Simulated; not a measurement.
**YP: from a guess to a relaxed structure**

The task: take a trial cell of YP to zero force and stress.

Method: DFT PBE, scalar-relativistic, plane waves, PAW.

## (1) The starting structure

The structure is tetragonal, space group P4/mmm (No. 123). Conventional cell: a = 4.634 Å, b = 4.634 Å, c = 15.000 Å, α = 90.00°, β = 90.00°, γ = 90.00°. Around Y (site symmetry 4/mmm) lie 4 P at 3.28 Å. P (site symmetry 4/mmm) is surrounded by 4 Y at 3.28 Å.

Structure file:

```cif
data_structure
_symmetry_space_group_name_H-M 'P4/mmm'
_symmetry_Int_Tables_number 123
_cell_length_a 4.6336
_cell_length_b 4.6336
_cell_length_c 15.0000
_cell_angle_alpha 90.000
_cell_angle_beta 90.000
_cell_angle_gamma 90.000
_cell_volume 322.06
loop_
_atom_site_label
_atom_site_type_symbol
_atom_site_symmetry_multiplicity
_atom_site_Wyckoff_symbol
_atom_site_fract_x
_atom_site_fract_y
_atom_site_fract_z
_atom_site_occupancy
Y1 Y 1 d 0.50000 0.50000 0.50000 1
P1 P 1 b 0.00000 0.00000 0.50000 1
```

Recipe of the guess: random sheet by layer group and Wyckoff sites. Its size is a rough estimate.

It is a sheet, periodic along a and b, with vacuum along c; volumes and pressures of the box carry no meaning, and space groups named for it are those of the box.

## (2) The guess as it stands, on a coarse mesh

The input, input.yaml:

```yaml
crystal:
  lattice:
    - [4.633646, 0.0, 0.0]
    - [0.0, 4.633646, 0.0]
    - [0.0, 0.0, 15.0]
  atoms:
    - { symbol: "Y", position: [0.5, 0.5, 0.50016264] }
    - { symbol: P, position: [0.0, 0.0, 0.49983736] }
  periodic: [true, true, false]
basis:
  ecutwfc: 420
kpoints:
  mp_grid: { grid: [4, 4, 1] }
hamiltonian:
  xc: pbe
scf:
  occupations: { method: gaussian, width: 0.1 }
  lower_state_search: "off"
output:
  forces: true
  stress: true
  eigenvalues: true
```

On the command line:

```
dft run input.yaml --threads 1 --pin off --max-ram 2048MiB --backend cpu --events-out ev --progress --plain --runs-dir out
```

What it wrote, cut to the lines that bear on the results:

```text
[...]
SCF converged after 6 iterations
Free energy (F): -4603.548390 eV
[...]
E sigma→0 (E₀):  -4603.547723 eV
Entropy (-TS):   -0.001333 eV (-0.666 meV/atom)
Fermi energy:    -3.600156 eV
[...]
--- Forces (eV/Å), atoms counted from 1 ---
  atom   1  Y     -0.00000000     0.00000000    -0.01021048
  atom   2  P     -0.00000000     0.00000000     0.01012411
[...]
--- 2D stress c σ (N/m, compression-positive) ---
       -7.724612       0.000000       0.000000
        0.000000      -7.724612       0.000000
        0.000000       0.000000       0.000000
  P = ½ c Tr σ = -7.7246 N/m
--- Band table (eV; the first three rows and the last of 6) ---
  k-point 0: bands = ["-48.6039", "-28.7231", "-28.3088", "-28.3088", "-12.3689", "-4.5588", "-4.0312", "-4.0312", "-3.4648", "-3.4170", "-2.4688", "-2.4688"]
[...]
```

It took 2.3 s on 1 thread of Intel Xeon 6975P-C (Granite Rapids), shared host; peak memory 0.49 GiB.

Read-out: largest force 0.01 eV/Å, gap on this mesh 0.27 eV. A cheap, loose relaxation comes first.

[end of part 1 of 3]
